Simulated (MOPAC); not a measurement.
# PM6 run of C7H8NO2Re (ReCp(CO)2(NH3))

What is the electrostatic solvation energy at fixed shape (COSMO, dmf) of C7H8NO2Re (ReCp(CO)2(NH3)) at PM6? 

The results are computed with MOPAC 23.2.5.

5 further runs of the same task are left out: 2 that didn't finish, 3 set aside as unsound or not needed.

**1. The molecule**

C7H8NO2Re has 19 atoms, charge 0, and is taken as a singlet. SMILES: `[NH3]->[Re+]1234(<-[C-]#[O+])(<-[C-]#[O+])<-[cH]5[cH]->1[cH]->2[cH-]->3[cH]->45`. The shape comes from GFN2-xTB, which is rough for such elements, and wasn't checked as a minimum. This is one conformer, not always the lowest.

Some bond lengths: Re1–C2 2.324 Å, Re1–C3 2.391 Å, C2–C3 1.430 Å, Re1–C4 2.389 Å, C3–C4 1.399 Å, Re1–C5 2.356 Å, C4–C5 1.424 Å, Re1–C6 2.354 Å, C2–C6 1.433 Å, C5–C6 1.403 Å, Re1–C12 1.920 Å, C12–O13 1.155 Å, Re1–C14 1.919 Å, C14–O15 1.156 Å, Re1–N16 2.324 Å, C2–H7 1.080 Å. Some angles: Re1–C2–C3 74.9°, Re1–C2–C6 73.3°, C3–C2–C6 107.2°, C2–Re1–C3 35.3°, C2–Re1–C4 58.1°, C2–Re1–C5 58.7°, C2–Re1–C6 35.7°, C2–Re1–C12 108.1°, C2–Re1–C14 116.3°, C2–Re1–N16 142.6°.

**2. Energy and gradient at PM6**

calc.mop reads:

```
PM6 1SCF BONDS GRADIENTS DISP AUX(PRECISION=6) THREADS=1
ReCp(CO)2(NH3), PM6

Re     0.194930 1     0.348610 1    -0.537200 1
C      0.883660 1     1.074340 1     1.560100 1
C      1.211670 1    -0.316730 1     1.521870 1
C      0.021190 1    -1.040650 1     1.398170 1
C     -1.067350 1    -0.122130 1     1.395500 1
C     -0.545940 1     1.172320 1     1.540020 1
H      1.562700 1     1.869810 1     1.830830 1
H      2.200900 1    -0.730650 1     1.641060 1
H     -0.066760 1    -2.118980 1     1.433770 1
H     -2.113760 1    -0.387950 1     1.456980 1
H     -1.114670 1     2.078070 1     1.686550 1
C      1.731100 1     0.307970 1    -1.687950 1
O      2.697620 1     0.256310 1    -2.318810 1
C     -0.612030 1     1.669180 1    -1.672530 1
O     -1.141680 1     2.485470 1    -2.296210 1
N     -0.837040 1    -1.424410 1    -1.628950 1
H     -1.755560 1    -1.555750 1    -1.206610 1
H     -0.287230 1    -2.270920 1    -1.484840 1
H     -0.961760 1    -1.293920 1    -2.631740 1
```

Command:

```bash
$ mopac calc.mop
```

calc.out:

```text
MOPAC v23.2.5
PM6 CALCULATION RESULTS
[...]
           Empirical Formula: C7 H8 N O2 Re  =    19 atoms
      MOLECULAR POINT GROUP   :   C1
[...]
     SCF FIELD WAS ACHIEVED
[...]
                              SUM =         60.17303 KCAL/MOL = FINAL HEAT OF FORMATION
          TOTAL ENERGY            =      -1913.92205 EV
          ELECTRONIC ENERGY       =      -9404.05451 EV
          CORE-CORE REPULSION     =       7490.13245 EV
          COSMO AREA              =        191.15 SQUARE ANGSTROMS
          COSMO VOLUME            =        201.84 CUBIC ANGSTROMS
          GRADIENT NORM           =        145.91104          =       33.47429 PER ATOM
          IONIZATION POTENTIAL    =          7.167885 EV
          HOMO LUMO ENERGIES (EV) =         -7.168 -1.758
          NO. OF FILLED LEVELS    =         30
          MOLECULAR WEIGHT        =        324.3527         POINT GROUP:  C1
[...]
                             CARTESIAN COORDINATES
   1   Re        0.194930000     0.348610000    -0.537200000
   2    C        0.883660000     1.074340000     1.560100000
   3    C        1.211670000    -0.316730000     1.521870000
   4    C        0.021190000    -1.040650000     1.398170000
   5    C       -1.067350000    -0.122130000     1.395500000
   6    C       -0.545940000     1.172320000     1.540020000
   7    H        1.562700000     1.869810000     1.830830000
   8    H        2.200900000    -0.730650000     1.641060000
   9    H       -0.066760000    -2.118980000     1.433770000
  10    H       -2.113760000    -0.387950000     1.456980000
  11    H       -1.114670000     2.078070000     1.686550000
  12    C        1.731100000     0.307970000    -1.687950000
  13    O        2.697620000     0.256310000    -2.318810000
[...]
              NET ATOMIC CHARGES AND DIPOLE CONTRIBUTIONS
  ATOM NO.   TYPE          CHARGE      No. of ELECS.   s-Pop       p-Pop       d-Pop
    1         Re          -1.299458        8.2995     1.53871     1.55478     5.20597
    2          C          -0.113377        4.1134     1.08970     3.02368
    3          C          -0.061229        4.0612     1.09386     2.96737
    4          C          -0.161850        4.1618     1.09097     3.07088
    5          C          -0.099517        4.0995     1.08620     3.01332
    6          C          -0.111976        4.1120     1.09513     3.01684
    7          H           0.163783        0.8362     0.83622
    8          H           0.155532        0.8445     0.84447
    9          H           0.152619        0.8474     0.84738
   10          H           0.153788        0.8462     0.84621
   11          H           0.164873        0.8351     0.83513
   12          C           0.698326        3.3017     1.34091     1.96077
[...]
 DIPOLE           X         Y         Z       TOTAL
 POINT-CHG.    -2.381    -4.119    -0.731     4.814
 HYBRID        -0.192    -1.355    -0.253     1.392
 SUM           -2.573    -5.474    -0.984     6.129
[...]
 * JOB ENDED NORMALLY *
[...]
```

Wall time 0.08 s (1 thread of Arm Neoverse N1, shared host).

**3. A single-point energy at PM6 (COSMO dmf)**

job.py reads:

```python
from ase.calculators.mopac import MOPAC
from ase import Atoms

mol = Atoms(
    ['Re', 'C', 'C', 'C', 'C', 'C', 'H', 'H', 'H', 'H', 'H', 'C', 'O', 'C', 'O', 'N', 'H', 'H', 'H'],
    positions=[
        [0.194930, 0.348610, -0.537200],
        [0.883660, 1.074340, 1.560100],
        [1.211670, -0.316730, 1.521870],
        [0.021190, -1.040650, 1.398170],
        [-1.067350, -0.122130, 1.395500],
        [-0.545940, 1.172320, 1.540020],
        [1.562700, 1.869810, 1.830830],
        [2.200900, -0.730650, 1.641060],
        [-0.066760, -2.118980, 1.433770],
        [-2.113760, -0.387950, 1.456980],
        [-1.114670, 2.078070, 1.686550],
        [1.731100, 0.307970, -1.687950],
        [2.697620, 0.256310, -2.318810],
        [-0.612030, 1.669180, -1.672530],
        [-1.141680, 2.485470, -2.296210],
        [-0.837040, -1.424410, -1.628950],
        [-1.755560, -1.555750, -1.206610],
        [-0.287230, -2.270920, -1.484840],
        [-0.961760, -1.293920, -2.631740],
    ],
)
calc = MOPAC(label="job", method="PM6", task="1SCF GRADIENTS EPS=37.2 THREADS=1 AUX(PRECISION=6)")
mol.calc = calc
epot = mol.get_potential_energy()
print("energy / eV: %.6f" % epot)
print("forces (eV/A):")
for sym, f in zip(mol.get_chemical_symbols(), mol.get_forces()):
    print(f"{sym:2s} {f[0]:10.5f} {f[1]:10.5f} {f[2]:10.5f}")
print("heat of formation (kcal/mol): %.4f" % (calc.get_final_heat_of_formation() / 0.0433641153))
```

Command:

```bash
$ export ASE_MOPAC_COMMAND="mopac PREFIX.mop > /dev/null 2>&1"
$ python job.py
```

Standard output:

```text
energy / eV: 1.742826
forces (eV/A):
Re    0.43087    0.77058    2.57457
C     0.49313    0.77351   -0.33037
C     1.54309   -0.14617   -0.62488
C    -0.16429   -1.68258   -0.44500
C    -1.76784   -0.58995   -0.49155
C    -0.10409    1.62513   -0.75433
H     0.04922    0.06137   -0.05829
H     0.15060   -0.04640    0.08927
H    -0.06195   -0.10439   -0.01748
H    -0.10699   -0.09572    0.00895
H    -0.06793    0.13631    0.10540
C    -1.49887   -1.49246    0.53862
O     1.21233    0.30664   -0.49485
C    -0.56622   -2.08985    0.54012
O    -0.34258    1.21575   -0.48820
N     0.60518    0.98430   -0.33460
H     0.27055    0.15799   -0.00784
H    -0.06957    0.27742    0.03721
H    -0.00462   -0.06149    0.15325
heat of formation (kcal/mol): 40.1905
```

The calculator wrote job.mop:

```
PM6 1SCF GRADIENTS EPS=37.2 THREADS=1 AUX(PRECISION=6) DISP RELSCF=0.0001 
Title: ASE calculation

 Re 0.19493 1 0.34861 1 -0.5372 1
 C  0.88366 1 1.07434 1 1.5601 1
 C  1.21167 1 -0.31673 1 1.52187 1
 C  0.02119 1 -1.04065 1 1.39817 1
 C  -1.06735 1 -0.12213 1 1.3955 1
 C  -0.54594 1 1.17232 1 1.54002 1
 H  1.5627 1 1.86981 1 1.83083 1
 H  2.2009 1 -0.73065 1 1.64106 1
 H  -0.06676 1 -2.11898 1 1.43377 1
 H  -2.11376 1 -0.38795 1 1.45698 1
 H  -1.11467 1 2.07807 1 1.68655 1
 C  1.7311 1 0.30797 1 -1.68795 1
 O  2.69762 1 0.25631 1 -2.31881 1
 C  -0.61203 1 1.66918 1 -1.67253 1
 O  -1.14168 1 2.48547 1 -2.29621 1
 N  -0.83704 1 -1.42441 1 -1.62895 1
 H  -1.75556 1 -1.55575 1 -1.20661 1
 H  -0.28723 1 -2.27092 1 -1.48484 1
 H  -0.96176 1 -1.29392 1 -2.63174 1
```

It took 0.62 s on 1 thread of Arm Neoverse N1, shared host.

**4. Summary of results**

Level: PM6.

| quantity | value |
| --- | --- |
| gas phase: total energy | -70.33534 Eh |
| gas phase: dipole moment | 6.13 D |
| gas phase: HOMO energy | -7.17 eV |
| gas phase: LUMO energy | -1.76 eV |
| gas phase: HOMO–LUMO gap | 5.41 eV |
| gas phase: heat of formation at this unrelaxed shape | 60.2 kcal/mol |
| gas phase: largest force on an atom | 3.737 eV/Å |
| COSMO, dmf: total energy | -70.36718 Eh |
| COSMO, dmf: dipole moment | 8.28 D |
| COSMO, dmf: HOMO energy | -7.29 eV |
| COSMO, dmf: LUMO energy | -1.81 eV |
| COSMO, dmf: HOMO–LUMO gap | 5.48 eV |
| COSMO, dmf: heat of formation at this unrelaxed shape | 40.2 kcal/mol |
| COSMO, dmf: largest force on an atom | 2.722 eV/Å |
| energy change from gas to solvent at fixed shape | -0.867 eV |

**Reading.** The solvent model (COSMO, dmf) lowers the energy by 0.87 eV (−20.0 kcal/mol) at the same shape. It holds the electrostatic part alone, without cavity or dispersion terms. The largest force (COSMO, dmf) is 2.72 eV/Å: the shape isn't a stationary point for this species at this level. The largest force (gas phase) is 3.74 eV/Å: the shape isn't a stationary point for this species at this level.
